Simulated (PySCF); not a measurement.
# C₃H₁₂GeP₂: runs on many settings, part 2 of 3

PySCF 2.14.0. Atoms count from 0. Earlier steps stand in the parts before.

### 4 J couplings: PBE0/pcseg-1

The job: settings as JSON, then the geometry in Å.

```
{"job": {"kind": "j", "xc": "PBE0", "basis": "pcseg-1", "scf": {"guess": "atom", "level_shift": 0.1}}, "charge": 0, "multiplicity": 1}
C     -2.771191    -0.401223    -0.087713
C     -1.275984    -0.225731    -0.319091
C     -0.489807    -0.219526     0.984300
Ge     1.460915     0.056667     0.642924
P      2.244056    -1.724976    -0.630159
P      1.747150     2.161798    -0.346609
H     -3.159073     0.408856     0.526680
H     -3.307318    -0.404091    -1.034136
H     -2.968162    -1.341780     0.422747
H     -0.911535    -1.039639    -0.954052
H     -1.098544     0.714571    -0.851477
H     -0.862484     0.571042     1.637377
H     -0.630288    -1.165968     1.507278
H      2.171649    -0.019281     2.010166
H      3.475524    -1.128588    -0.859243
H      1.718983    -1.198527    -1.799636
H      1.526328     2.813705     0.856976
H      3.121021     2.149010    -0.144646
```

Level: PBE0/pcseg-1 indirect spin-spin coupling, non-relativistic, gas phase.

What it wrote:

```text
final grid: 134984 points
cycle   1  E = -2880.0822564025  dE =  1.319e+00  |g| = 8.875e-01  |ddm| = 4.250e+00
cycle   2  E = -2880.0922022200  dE = -9.946e-03  |g| = 8.683e-01  |ddm| = 1.723e+00
cycle   3  E = -2880.2957695678  dE = -2.036e-01  |g| = 9.176e-02  |ddm| = 7.388e-01
cycle   4  E = -2880.2983098260  dE = -2.540e-03  |g| = 2.379e-02  |ddm| = 1.461e-01
cycle   5  E = -2880.2984686804  dE = -1.589e-04  |g| = 5.440e-03  |ddm| = 3.444e-02
cycle   6  E = -2880.2984776554  dE = -8.975e-06  |g| = 1.437e-03  |ddm| = 1.005e-02
cycle   7  E = -2880.2984782975  dE = -6.420e-07  |g| = 3.701e-04  |ddm| = 2.971e-03
cycle   8  E = -2880.2984783486  dE = -5.115e-08  |g| = 7.980e-05  |ddm| = 8.622e-04
cycle   9  E = -2880.2984783516  dE = -2.929e-09  |g| = 3.024e-05  |ddm| = 2.722e-04
cycle  10  E = -2880.2984783519  dE = -3.765e-10  |g| = 8.844e-06  |ddm| = 1.002e-04
level shift removed, Fock matrix diagonalised once more
converged SCF energy = -2880.2984783519

Indirect spin-spin couplings (Hz)
  i      j    bonds     total        FC       PSO       DSO        SD
  0 C    1 C    1     44.729    44.727    -0.196     0.198         -
  0 C    2 C    2     -1.424    -1.278    -0.189     0.044         -
  0 C    4 P    4     -0.222    -0.211     0.046    -0.045    -0.013
  0 C    5 P    4     -0.246    -0.236     0.040    -0.040    -0.009
  0 C    6 H    1    134.571   133.016     0.888     0.668         -
  0 C    7 H    1    134.238   132.678     0.926     0.634         -
  0 C    8 H    1    134.454   132.901     0.887     0.666         -
  0 C    9 H    2     -3.212    -3.302     0.196    -0.106         -
  0 C   10 H    2     -3.217    -3.304     0.194    -0.107         -
  0 C   11 H    3      2.784     2.645     0.029     0.110         -
  0 C   12 H    3      2.330     2.203     0.035     0.092         -
  0 C   13 H    4      1.454     1.672     0.119    -0.337         -
  0 C   14 H    5     -0.155     0.001     0.100    -0.256         -
  0 C   17 H    5     -0.206    -0.039     0.100    -0.267         -
  1 C    2 C    1     43.172    43.219    -0.336     0.289         -
  1 C    4 P    3      0.200     0.263    -0.045     0.017    -0.035
  1 C    5 P    3      3.521     3.576    -0.076     0.021    -0.000
  1 C    6 H    2     -3.208    -3.332     0.225    -0.100         -
  1 C    7 H    2     -1.996    -2.106     0.234    -0.125         -
  1 C    8 H    2     -3.323    -3.443     0.220    -0.100         -
  1 C    9 H    1    136.319   134.522     0.720     1.077         -
  1 C   10 H    1    137.236   135.473     0.689     1.074         -
  1 C   11 H    2     -3.506    -3.776     0.203     0.067         -
  1 C   12 H    2     -3.569    -3.828     0.194     0.065         -
  1 C   13 H    3      4.444     4.985     0.102    -0.643         -
  1 C   15 H    4      0.346     0.150    -0.092     0.288         -
  2 C    4 P    2      8.689     8.786    -0.077    -0.059     0.039
  2 C    5 P    2      8.361     8.521    -0.146    -0.057     0.043
  2 C    6 H    3      2.381     2.158     0.058     0.165         -
  2 C    7 H    3     10.525    10.556     0.280    -0.310         -
  2 C    8 H    3      2.324     2.100     0.058     0.166         -
  2 C    9 H    2     -2.732    -3.036     0.138     0.167         -
  2 C   10 H    2     -2.951    -3.261     0.142     0.168         -
  2 C   11 H    1    139.525   137.341     0.921     1.263         -
  2 C   12 H    1    140.372   138.218     0.893     1.261         -
  2 C   13 H    2      3.654     4.055    -0.033    -0.368         -
  2 C   14 H    3      4.210     4.697     0.057    -0.544         -
  2 C   15 H    3     -0.459    -0.412    -0.002    -0.045         -
  2 C   16 H    3     -0.154    -0.150    -0.019     0.015         -
  2 C   17 H    3      3.654     4.133     0.050    -0.529         -
  4 P    5 P    2    -20.548   -17.556    -4.190    -0.145     1.343
  4 P    6 H    5      0.490     0.683     0.164    -0.313    -0.044
  4 P    9 H    4      0.586     0.169     0.126     0.519    -0.229
  4 P   10 H    4     -0.351    -0.141     0.031    -0.132    -0.109
  4 P   11 H    3      7.540     8.170     0.060    -0.758     0.068
  4 P   12 H    3      0.347     0.343     0.107     0.007    -0.110
  4 P   13 H    2     20.171    21.024    -0.273    -0.573    -0.006
  4 P   14 H    1    172.622   167.181     3.746     0.767     0.929
  4 P   15 H    1    171.867   166.506     3.550     0.810     1.001
  4 P   16 H    3     -1.900    -0.675    -0.403    -0.769    -0.053
  4 P   17 H    3     -0.758    -0.118    -0.281    -0.119    -0.240
  5 P    7 H    5      0.405     0.407     0.179    -0.150    -0.031
  5 P    8 H    5      1.220     1.375     0.178    -0.304    -0.028
  5 P    9 H    4     -0.287    -0.207     0.085    -0.134    -0.031
  5 P   10 H    4      0.406     0.010     0.020     0.556    -0.180
  5 P   11 H    3     -0.989    -1.024     0.206    -0.006    -0.166
  5 P   12 H    3      4.126     4.759     0.044    -0.753     0.077
  5 P   13 H    2    -13.128   -11.350    -0.745    -0.727    -0.306
  5 P   14 H    3      0.963     0.925     0.083     0.089    -0.133
  5 P   15 H    3      3.137     3.055     0.038     0.178    -0.134
  5 P   16 H    1    166.972   161.876     3.371     0.758     0.968
  5 P   17 H    1    173.469   168.227     3.594     0.748     0.901
  6 H    7 H    2    -12.436   -11.943     2.131    -2.625         -
  6 H    8 H    2    -12.094   -11.661     2.078    -2.511         -
  6 H    9 H    3     10.518    11.220     1.872    -2.574         -
  6 H   10 H    3      2.630     2.441     0.368    -0.179         -
  6 H   11 H    4      0.624    -0.201    -0.867     1.692         -
  6 H   13 H    5     -0.756    -0.116     0.334    -0.973         -
  6 H   14 H    6     -0.419     0.200     0.405    -1.024         -
  6 H   17 H    6     -0.597     0.007     0.304    -0.908         -
  7 H    8 H    2    -12.464   -11.971     2.129    -2.623         -
  7 H    9 H    3      2.256     2.095     0.332    -0.172         -
  7 H   10 H    3      2.298     2.134     0.339    -0.175         -
  7 H   11 H    4     -0.435    -0.202     1.031    -1.265         -
  7 H   12 H    4     -0.478    -0.245     1.028    -1.261         -
  7 H   13 H    5     -0.506     0.372     0.543    -1.421         -
  7 H   14 H    6     -0.318     0.176     0.339    -0.833         -
  7 H   15 H    6      0.225     0.023     0.097     0.105         -
  7 H   16 H    6     -0.233    -0.006     0.320    -0.548         -
  7 H   17 H    6     -0.406     0.157     0.360    -0.922         -
  8 H    9 H    3      2.649     2.465     0.359    -0.175         -
  8 H   10 H    3     10.634    11.330     1.875    -2.571         -
  8 H   12 H    4      0.606    -0.194    -0.824     1.623         -
  8 H   13 H    5     -0.720    -0.108     0.326    -0.938         -
  8 H   14 H    6     -0.603     0.002     0.334    -0.940         -
  8 H   16 H    6     -0.302    -0.024     0.368    -0.647         -
  8 H   17 H    6     -0.424     0.222     0.407    -1.053         -
  9 H   10 H    2    -11.676   -12.028     1.673    -1.321         -
  9 H   11 H    3     11.056    11.531     1.802    -2.278         -
  9 H   12 H    3      3.002     2.371     0.262     0.369         -
  9 H   13 H    4     -2.027     0.126     0.430    -2.583         -
  9 H   14 H    5     -0.762     0.023     0.115    -0.900         -
  9 H   15 H    5      1.555     0.078    -1.127     2.605         -
  9 H   16 H    5     -0.726    -0.017     0.419    -1.128         -
  9 H   17 H    5     -0.876     0.053     0.294    -1.223         -
 10 H   11 H    3      2.523     1.932     0.327     0.264         -
 10 H   12 H    3     10.910    11.383     1.804    -2.277         -
 10 H   13 H    4     -2.154     0.120     0.448    -2.722         -
 10 H   14 H    5     -0.634     0.059     0.197    -0.890         -
 10 H   15 H    5      0.752     0.003    -0.368     1.117         -
 10 H   17 H    5     -0.992    -0.000     0.141    -1.133         -
 11 H   12 H    2    -11.685   -12.441     1.869    -1.113         -
 11 H   13 H    3     -0.105     0.141     0.063    -0.309         -
 11 H   14 H    4     -1.258     0.238     0.537    -2.034         -
 11 H   15 H    4     -1.397    -0.563     0.573    -1.408         -
 11 H   16 H    4      0.731    -0.002    -0.487     1.221         -
 11 H   17 H    4     -1.367    -0.262     0.317    -1.422         -
 12 H   13 H    3     -0.010     0.100     0.015    -0.126         -
 12 H   14 H    4     -1.612    -0.309     0.387    -1.690         -
 12 H   15 H    4     -0.357     0.025     0.236    -0.619         -
 12 H   16 H    4     -0.882    -0.190     0.480    -1.171         -
 12 H   17 H    4     -1.339     0.124     0.522    -1.984         -
 13 H   14 H    3     -0.260     0.095     0.060    -0.414         -
 13 H   15 H    3      4.624     7.527     0.514    -3.418         -
 13 H   16 H    3      2.835     2.442    -0.133     0.526         -
 13 H   17 H    3      2.418     2.229    -0.077     0.265         -
 14 H   15 H    2    -11.712   -12.266     0.683    -0.130         -
 14 H   16 H    4     -0.997    -0.118     0.250    -1.129         -
 14 H   17 H    4      0.993    -0.059    -0.426     1.479         -
 15 H   16 H    4     -1.206    -0.062     0.318    -1.462         -
 15 H   17 H    4     -0.223    -0.202     0.005    -0.026         -
 16 H   17 H    2    -11.634   -12.111     0.722    -0.245         -
```

Run time: 42 s. Hardware: 1 thread of Intel Xeon 6975P-C, shared host; peak memory 0.9 GiB.

The basis is not made for couplings: without tight functions at the nuclei these values are rough.

This run: J(P4,H14) 171.2 Hz, J(C2,H11) 139.9 Hz, J(C1,H9) 136.8 Hz (means over like pairs).

### 5 Shielding tensors: BLYP/pcSseg-1

Same as in step 4 but for these lines:

```diff
@@ -1,2 +1,2 @@
-{"job": {"kind": "j", "xc": "PBE0", "basis": "pcseg-1", "scf": {"guess": "atom", "level_shift": 0.1}}, "charge": 0, "multiplicity": 1}
+{"job": {"kind": "nmr", "xc": "BLYP", "basis": "pcSseg-1", "pop": true, "scf": {"aux": "def2-qzvpp-jkfit", "guess": "sap"}}, "charge": 0, "multiplicity": 1}
 C     -2.771191    -0.401223    -0.087713
```

Level: GIAO BLYP/pcSseg-1 NMR shielding, non-relativistic, gas phase.

What it wrote:

```text
final grid: 134984 points
cycle   1  E = -2808.2365228423  dE =  6.130e+01  |g| = 6.831e+00  |ddm| = 3.866e+01
cycle   2  E = -2308.7154006989  dE =  4.995e+02  |g| = 3.260e+01  |ddm| = 4.759e+01
cycle   3  E = -2492.6128390410  dE = -1.839e+02  |g| = 2.650e+01  |ddm| = 1.313e+01
cycle   4  E = -2499.4340122162  dE = -6.821e+00  |g| = 2.630e+01  |ddm| = 3.826e+00
cycle   5  E = -2499.6902626611  dE = -2.563e-01  |g| = 2.630e+01  |ddm| = 2.351e+00
cycle   6  E = -2499.7676856061  dE = -7.742e-02  |g| = 2.631e+01  |ddm| = 2.326e+00
cycle   7  E = -2499.4988216778  dE =  2.689e-01  |g| = 2.629e+01  |ddm| = 2.382e+00
cycle   8  E = -2499.4705320595  dE =  2.829e-02  |g| = 2.629e+01  |ddm| = 2.207e-01
cycle   9  E = -2499.2550338768  dE =  2.155e-01  |g| = 2.623e+01  |ddm| = 1.049e+00
cycle  10  E = -2571.7308671207  dE = -7.248e+01  |g| = 2.592e+01  |ddm| = 4.701e+01
cycle  11  E = -2789.9709776277  dE = -2.182e+02  |g| = 1.141e+01  |ddm| = 3.867e+01
cycle  12  E = -2690.1765637902  dE =  9.979e+01  |g| = 1.558e+01  |ddm| = 3.179e+01
cycle  13  E = -2821.4668795979  dE = -1.313e+02  |g| = 2.004e+01  |ddm| = 2.574e+01
cycle  14  E = -2858.7659046001  dE = -3.730e+01  |g| = 5.694e+00  |ddm| = 1.551e+01
cycle  15  E = -2832.0346729506  dE =  2.673e+01  |g| = 8.841e+00  |ddm| = 2.730e+01
cycle  16  E = -2880.1821820473  dE = -4.815e+01  |g| = 1.642e+00  |ddm| = 1.921e+01
cycle  17  E = -2880.5774984286  dE = -3.953e-01  |g| = 1.114e+00  |ddm| = 3.692e+00
cycle  18  E = -2880.9412251485  dE = -3.637e-01  |g| = 3.358e-01  |ddm| = 2.155e+00
cycle  19  E = -2880.9703369022  dE = -2.911e-02  |g| = 1.163e-01  |ddm| = 5.827e-01
cycle  20  E = -2880.9745760491  dE = -4.239e-03  |g| = 3.950e-02  |ddm| = 2.182e-01
cycle  21  E = -2880.9749833775  dE = -4.073e-04  |g| = 1.706e-02  |ddm| = 7.281e-02
cycle  22  E = -2880.9750639871  dE = -8.061e-05  |g| = 5.609e-03  |ddm| = 3.030e-02
cycle  23  E = -2880.9750721105  dE = -8.123e-06  |g| = 9.285e-04  |ddm| = 7.984e-03
cycle  24  E = -2880.9750723866  dE = -2.761e-07  |g| = 2.884e-04  |ddm| = 1.645e-03
cycle  25  E = -2880.9750724073  dE = -2.069e-08  |g| = 8.276e-05  |ddm| = 4.492e-04
cycle  26  E = -2880.9750724093  dE = -1.972e-09  |g| = 1.975e-05  |ddm| = 1.389e-04
cycle  27  E = -2880.9750724094  dE = -1.100e-10  |g| = 6.496e-06  |ddm| = 3.062e-05
converged SCF energy = -2880.9750724094

GIAO shielding tensors (ppm)
atom      isotropic    diamagn.    paramagn.     s11        s22        s33       span
  0 C      156.376     243.869     -87.492    141.506    147.576    180.047     38.541
  1 C      151.059     248.495     -97.436    142.575    150.898    159.704     17.129
  2 C      147.964     251.283    -103.319    134.006    147.726    162.161     28.155
  3 Ge    1295.711    2758.991   -1463.280   1187.949   1324.527   1374.655    186.706
  4 P      565.066     967.678    -402.612    514.908    580.818    599.472     84.564
  5 P      556.089     967.921    -411.832    476.369    571.996    619.900    143.531
  6 H       30.865      29.337       1.528     26.978     29.183     36.434      9.457
  7 H       30.343      28.003       2.340     25.725     27.712     37.590     11.865
  8 H       30.820      29.089       1.731     26.945     29.080     36.434      9.489
  9 H       30.450      33.733      -3.283     23.952     33.234     34.164     10.212
 10 H       30.115      33.483      -3.368     23.634     32.963     33.750     10.116
 11 H       30.741      33.521      -2.780     26.239     30.138     35.847      9.608
 12 H       30.612      33.020      -2.408     26.110     29.801     35.925      9.815
 13 H       26.330      30.838      -4.508     20.149     21.281     37.559     17.409
 14 H       30.758      30.129       0.629     24.996     28.372     38.906     13.910
 15 H       30.623      31.238      -0.615     25.375     29.323     37.172     11.798
 16 H       30.334      30.435      -0.101     24.447     27.549     39.005     14.558
 17 H       30.560      29.934       0.627     25.000     28.251     38.430     13.431
```

It took 72 s on 1 thread of Intel Xeon 6975P-C, shared host; peak memory 0.8 GiB.

Shifts follow as δ = σ(reference) − σ, with reference shieldings (ppm) from runs at the same level and on the same kind of geometry: 1H TMS 31.80, 13C TMS 178.1, 31P PH3 584.9. The references are single molecules in the gas phase, so shifts against H2O, NH3, PH3, H3PO4 or CFCl3 are not on the usual liquid scales and can be off by tens of ppm. Atoms listed in one row are averaged.

| atoms | environment | σ (ppm) | δ (ppm) |
| --- | --- | --- | --- |
| C2 | sp3 CH2 bonded to Ge | 148.0 | 30.1 |
| C1 | sp3 CH2 | 151.1 | 27.0 |
| C0 | methyl carbon | 156.4 | 21.7 |
| H13 | hydrogen on a germanium bonded to C, 2 P | 26.33 | 5.47 |
| H9, H10 | hydrogen on an sp3 CH2 | 30.28 | 1.52 |
| H14, H15, H16, H17 | hydrogen on a phosphorus bonded to Ge | 30.57 | 1.23 |
| H6, H7, H8 | hydrogen on a methyl carbon | 30.68 | 1.12 |
| H11, H12 | hydrogen on an sp3 CH2 bonded to Ge | 30.68 | 1.12 |
| Ge3 | germanium bonded to C, 2 P, H | 1296 | – |
| P4, P5 | phosphorus bonded to Ge, 2 H | 560.6 | 24.3 |

The run also stored atomic charges by several schemes (e):

| atoms | Mulliken | IAO | Hirshfeld | ESP fit |
| --- | --- | --- | --- | --- |
| C0 | -0.12 | -0.39 | -0.09 | -0.35 |
| C1 | -0.21 | -0.22 | -0.05 | 0.41 |
| C2 | -0.35 | -0.45 | -0.13 | 0.04 |
| Ge3 | 0.07 | 0.43 | 0.26 | 0.25 |
| P4, P5 | 0.02 | -0.06 | 0.00 | -0.31 |

Mayer bond orders: C0–C1 1.09, C1–C2 1.04, C2–Ge3 0.95, Ge3–P4 1.04, Ge3–P5 1.00.

(Continued in part 3 of 3.)
